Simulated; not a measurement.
**FeSi (Pm-3m): magnetic orders compared**

Which of a few magnetic orders of FeSi (Pm-3m) is lowest at one geometry?

Computed with an electronic-structure code (DFT PBE, scalar-relativistic, plane waves, PAW, unless a step's input says otherwise).

## (1) The starting structure

Symmetry: Pm-3m, No. 221, cubic system. Conventional cell: a = 2.759 Å, b = 2.759 Å, c = 2.759 Å, α = 90.00°, β = 90.00°, γ = 90.00°. Around Fe (site symmetry m-3m) lie 8 Si at 2.39 Å. Around Si (site symmetry m-3m) lie 8 Fe at 2.39 Å.

As a file:

```cif
data_structure
_symmetry_space_group_name_H-M 'Pm-3m'
_symmetry_Int_Tables_number 221
_cell_length_a 2.7588
_cell_length_b 2.7588
_cell_length_c 2.7588
_cell_angle_alpha 90.000
_cell_angle_beta 90.000
_cell_angle_gamma 90.000
_cell_volume 21.00
loop_
_atom_site_label
_atom_site_type_symbol
_atom_site_symmetry_multiplicity
_atom_site_Wyckoff_symbol
_atom_site_fract_x
_atom_site_fract_y
_atom_site_fract_z
_atom_site_occupancy
Fe1 Fe 1 b 0.50000 0.50000 0.50000 1
Si1 Si 1 a 0.00000 0.00000 0.00000 1
```

This cell comes from an earlier session at PBE: 10.499 Å³/atom at 0.03 GPa, on a 16×16×16 mesh.

## (2) Ferromagnetic, larger cell

File input.yaml:

```yaml
crystal:
  lattice:
    - [0.0, 2.7588042432, 2.7588042432]
    - [2.7588042432, 0.0, 2.7588042432]
    - [2.7588042432, 2.7588042432, 0.0]
  atoms:
    - { symbol: Fe, position: [0.25, 0.25, 0.25], spin: 2.5 }
    - { symbol: Si, position: [0.0, 0.0, 0.0] }
    - { symbol: Fe, position: [0.75, 0.75, 0.75], spin: 2.5 }
    - { symbol: Si, position: [0.5, 0.5, 0.5] }
basis:
  ecutwfc: 420
  ecutrho_ratio: 4
kpoints:
  mp_grid: { grid: [12, 12, 12] }
hamiltonian:
  xc: pbe
scf:
  occupations: { method: gaussian, width: 0.05 }
  lower_state_search: "off"
output:
  forces: true
  stress: true
  eigenvalues: true
  populations: true
magnetization:
  spin_polarized: true
```

Launch:

```sh
> dft run input.yaml --threads 2 --pin off --max-ram 5120MiB --backend cpu --events-out ev --progress --plain --runs-dir out
```

The log of the run, shortened:

```text
Warning: RAYON_NUM_THREADS=2 ignored (pool sized by the plan → 2); use --threads N
[...]
Pseudopotentials: kind: paw
Pseudopotential: Fe, paw, valence charge 16, recommended cutoff 420 eV (normal), Fe.paw
Pseudopotential: Si, paw, valence charge 4, recommended cutoff 420 eV (normal), Si.paw
Functional definition: PBE
[...]
Crystal: 4 atoms, lattice volume = 41.995 Å³
Basis set: ecut = 420 eV, 869 PW (Γ), exchange–correlation on 54×54×54 points (8 copies of the dense FFT grid, shifted against one another)
Bands: 27, of which v1, the nominal top of the filled ones, is band 20 counted from 1 (19 counted from 0)
Symmetry: 96 space group operations
Space group: Pm-3m (ITA 221), of the structure as read, at distance tolerance 3.5e-5 Å
Magnetic group: BNS 221.92 (UNI 1594), of the structure as read, at distance tolerance 3.5e-5 Å
k-points: 72 of 1728
[...]
Starting moments: Σ|m| = 5 μB on 2 of 4 sites
[...]
SCF iter   1: F=—  HF=-10233.632308 eV  |F-HF|=—  |Δ(HF+E_count)|=         —  Δρ=1.03e-1 (↑8.08e-2 ↓1.03e-1)  dr2=1.70e0  dr2_m=3.06e0  M=2.208 μB ∫|m|=2.843 μB  β_m=0.30  ethr=3.10e-3  ⟨swp⟩=5.7  Hψ=15742  notcnv=0
[...]
spin=Collinear: Kerker preconditioning applied to the charge; magnetization (m = ρ↑ − ρ↓) channel mixes plain (no charge-response kernel on spin).
[...]
spin-set hold released at iteration 11 (site moments contracting): the magnetisation degrees of freedom join the quasi-Newton model from the next iteration; the mixer history was flushed
[...]
SCF iter  22: F=-10234.529169 eV  HF=-10234.529169 eV  |F-HF|=0.00e0  |Δ(HF+E_count)|=  5.46e-11  Δρ=3.40e-8 (↑2.80e-8 ↓3.40e-8)  dr2=1.12e-12  dr2_m=1.44e-14  M=0.000 μB ∫|m|=0.000 μB  ethr=1.00e-12  ⟨swp⟩=1.0  Hψ=8671  notcnv=0
WARN: the starting moments were not kept: the SCF closed with an absolute magnetisation of 4.1e-7 μB, where they sum to 5 μB in size (2 sites). That is at most 0.1 of that sum. Measured as dr2_m measures the in/out step, that magnetisation stands 7.4e-14 eV from none, at or under the [...]
SCF converged after 22 iterations
Magnetization: 0.0000 μB (20.0000 up, 20.0000 down)
Absolute magnetization: 0.0000 μB (∫|ρ↑−ρ↓|, with the PAW one-centre terms)
Spin contamination: 0.0000 ħ² per cell (⟨S²⟩ above its minimum at these occupations)
Per-site moments (μB) at R_I (Å): [(1.209892600856348e-7, 0.985542755455295), (1.2887626526545714e-8, 0.985542755455295), (1.2098926036808255e-7, 0.985542755455295), (1.2887626501478704e-8, 0.985542755455295)]
Free energy (F): -10234.529169 eV
[...]
E sigma→0 (E₀):  -10234.528391 eV
Entropy (-TS):   -0.001556 eV (-0.389 meV/atom)
Fermi energy:    18.364888 eV
[...]
--- Forces (eV/Å), atoms counted from 1 ---
  atom   1  Fe     0.00000000     0.00000000     0.00000000
  atom   2  Si    -0.00000000    -0.00000000     0.00000000
  atom   3  Fe     0.00000000     0.00000000    -0.00000000
  atom   4  Si    -0.00000000     0.00000000     0.00000000
[...]
--- Stress (GPa, compression-positive) ---
       -0.028509      -0.000000      -0.000000
        0.000000      -0.028509      -0.000000
       -0.000000       0.000000      -0.028509
  P = ⅓ Tr σ = -0.0285 GPa (-0.285 kbar)
--- Band table (eV; the first three rows and the last of 144) ---
[... band rows left out ...]
[...]
--- Löwdin populations: 4 sites ---
  site symbol       q [e]    m [muB]
     0     Fe     15.8334     0.0000
     1     Si      3.8874    -0.0000
     2     Fe     15.8334     0.0000
     3     Si      3.8874    -0.0000
  spilling = 0.013959 (of n_electrons = 40.000000)
```

Wall time 13 s (2 threads of Arm Neoverse V1, shared host); peak memory 0.41 GiB.

In short: volume 10.499 Å³/atom, pressure -0.03 GPa, metallic, no moment left.

## (3) Antiferromagnetic, propagation vector (1/2, 1/2, 1/2)

input.yaml, as its differences from that of step 2:

```diff
@@ -8,3 +8,3 @@
     - { symbol: Si, position: [0.0, 0.0, 0.0] }
-    - { symbol: Fe, position: [0.75, 0.75, 0.75], spin: 2.5 }
+    - { symbol: Fe, position: [0.75, 0.75, 0.75], spin: -2.5 }
     - { symbol: Si, position: [0.5, 0.5, 0.5] }
```

Launch:

```sh
> dft run input.yaml --threads 2 --pin off --max-ram 5120MiB --backend cpu --events-out ev --progress --plain --runs-dir out
```

The log of the run, shortened:

```text
Warning: RAYON_NUM_THREADS=2 ignored (pool sized by the plan → 2); use --threads N
[...]
[... 4 set-up lines as earlier in the session ...]
[...]
Crystal: 4 atoms, lattice volume = 41.995 Å³
Basis set: ecut = 420 eV, 869 PW (Γ), exchange–correlation on 54×54×54 points (8 copies of the dense FFT grid, shifted against one another)
Bands: 27, of which v1, the nominal top of the filled ones, is band 20 counted from 1 (19 counted from 0)
Symmetry: 48 space group operations
Space group: Fm-3m (ITA 225), of the structure as read, at distance tolerance 3.5e-5 Å
Magnetic group: BNS 225.121 (UNI 1623), of the structure as read, at distance tolerance 3.5e-5 Å
k-points: 72 of 1728
[...]
Starting moments: Σ|m| = 5 μB on 2 of 4 sites
Starting magnetic order: antiferromagnet; a translation exchanges its spin sublattices: spin-degenerate at every k-point
[...]
WARN: the starting moments were not kept: the SCF closed with an absolute magnetisation of 1.0e-5 μB, where they sum to 5 μB in size (2 sites). That is at most 0.1 of that sum. Measured as dr2_m measures the in/out step, that magnetisation stands 1.1e-11 eV from none, at or under the [...]
Per-site moments (μB) at R_I (Å): [(1.5122439171857434e-6, 0.985542755455295), (-2.8969063067699522e-8, 0.985542755455295), (-1.0006394216238073e-6, 0.985542755455295), (-2.8969063159174554e-8, 0.985542755455295)]
Free energy (F): -10234.529169 eV
[...]
E sigma→0 (E₀):  -10234.528391 eV
Entropy (-TS):   -0.001556 eV (-0.389 meV/atom)
Fermi energy:    18.364911 eV
[...]
--- Forces (eV/Å), atoms counted from 1 ---
  atom   1  Fe     0.00000000    -0.00000000    -0.00000000
  atom   2  Si     0.00000000     0.00000000    -0.00000000
  atom   3  Fe     0.00000000     0.00000000    -0.00000000
  atom   4  Si     0.00000000    -0.00000000     0.00000000
[...]
--- Stress (GPa, compression-positive) ---
       -0.028749      -0.000000       0.000000
        0.000000      -0.028749      -0.000000
        0.000000      -0.000000      -0.028749
  P = ⅓ Tr σ = -0.0287 GPa (-0.287 kbar)
--- Band table (eV; the first three rows and the last of 144) ---
[... band rows left out ...]
[...]
--- Löwdin populations: 4 sites ---
  site symbol       q [e]    m [muB]
     0     Fe     15.8334     0.0000
     1     Si      3.8874    -0.0000
     2     Fe     15.8334    -0.0000
     3     Si      3.8874    -0.0000
  spilling = 0.013959 (of n_electrons = 40.000000)
```

Run time: 12 s. Hardware: 2 threads of Arm Neoverse V1, shared host; peak memory 0.42 GiB.

In short: volume 10.499 Å³/atom, pressure -0.03 GPa, no gap, no moment left.

In this order, neighbours among magnetic atoms: 0 of 6 parallel, 12 of 12 parallel (shell by shell, nearest first).

## (4) Ferromagnetic, larger cell

File input.yaml:

```yaml
crystal:
  lattice:
    - [0.0, 2.7588042432, 2.7588042432]
    - [0.0, -2.7588042432, 2.7588042432]
    - [2.7588042432, 0.0, 0.0]
  atoms:
    - { symbol: Fe, position: [0.5, 0.0, 0.5], spin: 2.5 }
    - { symbol: Si, position: [0.0, 0.0, 0.0] }
    - { symbol: Fe, position: [1.0, 0.5, 0.5], spin: 2.5 }
    - { symbol: Si, position: [0.5, 0.5, 0.0] }
basis:
  ecutwfc: 420
  ecutrho_ratio: 4
kpoints:
  mp_grid: { grid: [10, 10, 12] }
hamiltonian:
  xc: pbe
scf:
  occupations: { method: gaussian, width: 0.05 }
  lower_state_search: "off"
output:
  forces: true
  stress: true
  eigenvalues: true
  populations: true
magnetization:
  spin_polarized: true
```

Launch:

```sh
> dft run input.yaml --threads 2 --pin off --max-ram 5120MiB --backend cpu --events-out ev --progress --plain --runs-dir out
```

The log of the run, shortened:

```text
Warning: RAYON_NUM_THREADS=2 ignored (pool sized by the plan → 2); use --threads N
[...]
[... 4 set-up lines as earlier in the session ...]
[...]
Crystal: 4 atoms, lattice volume = 41.995 Å³
Basis set: ecut = 420 eV, 825 PW (Γ), exchange–correlation on 54×54×40 points (8 copies of the dense FFT grid, shifted against one another)
Bands: 27, of which v1, the nominal top of the filled ones, is band 20 counted from 1 (19 counted from 0)
Symmetry: 32 space group operations
[... 1 set-up line as earlier in the session ...]
Magnetic group: BNS 221.92 (UNI 1594), of the structure as read, at distance tolerance 3.5e-5 Å
k-points: 147 of 1200
[...]
Starting moments: Σ|m| = 5 μB on 2 of 4 sites
[...]
WARN: the starting moments were not kept: the SCF closed with an absolute magnetisation of 3.8e-6 μB, where they sum to 5 μB in size (2 sites). That is at most 0.1 of that sum. Measured as dr2_m measures the in/out step, that magnetisation stands 6.8e-12 eV from none, at or under the [...]
Per-site moments (μB) at R_I (Å): [(-1.1856197708365313e-6, 0.985542755455295), (2.525647152571894e-7, 0.985542755455295), (-1.1856197712158655e-6, 0.985542755455295), (2.5256471550310865e-7, 0.985542755455295)]
Free energy (F): -10234.528357 eV
[...]
E sigma→0 (E₀):  -10234.527965 eV
Entropy (-TS):   -0.000784 eV (-0.196 meV/atom)
Fermi energy:    18.329002 eV
[...]
--- Forces (eV/Å), atoms counted from 1 ---
  atom   1  Fe     0.00000000     0.00000000    -0.00000000
  atom   2  Si     0.00000000     0.00000000     0.00000000
  atom   3  Fe     0.00000000     0.00000000    -0.00000000
  atom   4  Si     0.00000000     0.00000000     0.00000000
[...]
--- Stress (GPa, compression-positive) ---
       -0.110291       0.000000      -0.000000
        0.000000       0.091308       0.000000
        0.000000       0.000000       0.091308
  P = ⅓ Tr σ = 0.0241 GPa (0.241 kbar)
--- Band table (eV; the first three rows and the last of 294) ---
[... band rows left out ...]
[...]
--- Löwdin populations: 4 sites ---
  site symbol       q [e]    m [muB]
     0     Fe     15.8307    -0.0000
     1     Si      3.8887     0.0000
     2     Fe     15.8307    -0.0000
     3     Si      3.8887     0.0000
  spilling = 0.014034 (of n_electrons = 40.000000)
```

Wall time 24 s (2 threads of Arm Neoverse V1, shared host); peak memory 0.5 GiB.

In short: volume 10.499 Å³/atom, pressure 0.02 GPa, no gap, no moment left.

## (5) Antiferromagnetic, propagation vector (0, 1/2, 1/2)

input.yaml, as its differences from that of step 4:

```diff
@@ -8,3 +8,3 @@
     - { symbol: Si, position: [0.0, 0.0, 0.0] }
-    - { symbol: Fe, position: [1.0, 0.5, 0.5], spin: 2.5 }
+    - { symbol: Fe, position: [1.0, 0.5, 0.5], spin: -2.5 }
     - { symbol: Si, position: [0.5, 0.5, 0.0] }
```

Launch:

```sh
> dft run input.yaml --threads 2 --pin off --max-ram 5120MiB --backend cpu --events-out ev --progress --plain --runs-dir out
```

The log of the run, shortened:

```text
Warning: RAYON_NUM_THREADS=2 ignored (pool sized by the plan → 2); use --threads N
[...]
[... 4 set-up lines as earlier in the session ...]
[...]
Crystal: 4 atoms, lattice volume = 41.995 Å³
Basis set: ecut = 420 eV, 825 PW (Γ), exchange–correlation on 54×54×40 points (8 copies of the dense FFT grid, shifted against one another)
Bands: 27, of which v1, the nominal top of the filled ones, is band 20 counted from 1 (19 counted from 0)
Symmetry: 16 space group operations
Space group: P4/mmm (ITA 123), of the structure as read, at distance tolerance 3.5e-5 Å
Magnetic group: BNS 123.349 (UNI 1009), of the structure as read, at distance tolerance 3.5e-5 Å
k-points: 147 of 1200
[...]
Starting moments: Σ|m| = 5 μB on 2 of 4 sites
Starting magnetic order: antiferromagnet; a translation exchanges its spin sublattices: spin-degenerate at every k-point
[...]
WARN: the starting moments were not kept: the SCF closed with an absolute magnetisation of 4.0e-6 μB, where they sum to 5 μB in size (2 sites). That is at most 0.1 of that sum. Measured as dr2_m measures the in/out step, that magnetisation stands 6.4e-12 eV from none, at or under the [...]
Per-site moments (μB) at R_I (Å): [(4.74787370460157e-7, 0.985542755455295), (-2.3492720278125106e-7, 0.985542755455295), (1.2083252953268818e-6, 0.985542755455295), (-2.3492720327598156e-7, 0.985542755455295)]
Free energy (F): -10234.528357 eV
[...]
E sigma→0 (E₀):  -10234.527965 eV
Entropy (-TS):   -0.000784 eV (-0.196 meV/atom)
Fermi energy:    18.328966 eV
[...]
--- Forces (eV/Å), atoms counted from 1 ---
  atom   1  Fe     0.00000000     0.00000000     0.00000000
  atom   2  Si     0.00000000     0.00000000    -0.00000000
  atom   3  Fe     0.00000000     0.00000000    -0.00000000
  atom   4  Si     0.00000000     0.00000000     0.00000000
[...]
--- Stress (GPa, compression-positive) ---
       -0.109855       0.000000       0.000000
        0.000000       0.091683      -0.000000
       -0.000000      -0.000000       0.091683
  P = ⅓ Tr σ = 0.0245 GPa (0.245 kbar)
--- Band table (eV; the first three rows and the last of 294) ---
[... band rows left out ...]
[...]
--- Löwdin populations: 4 sites ---
  site symbol       q [e]    m [muB]
     0     Fe     15.8307     0.0000
     1     Si      3.8887    -0.0000
     2     Fe     15.8307     0.0000
     3     Si      3.8887    -0.0000
  spilling = 0.014034 (of n_electrons = 40.000000)
```

It took 26 s on 2 threads of Arm Neoverse V1, shared host; peak memory 0.52 GiB.

This gives: volume 10.499 Å³/atom, pressure 0.02 GPa, a metal on this mesh, no moment left.

In this order, neighbours among magnetic atoms: 2 of 6 parallel, 4 of 12 parallel (shell by shell, nearest first).

(Part 1 of 2 ends here.)
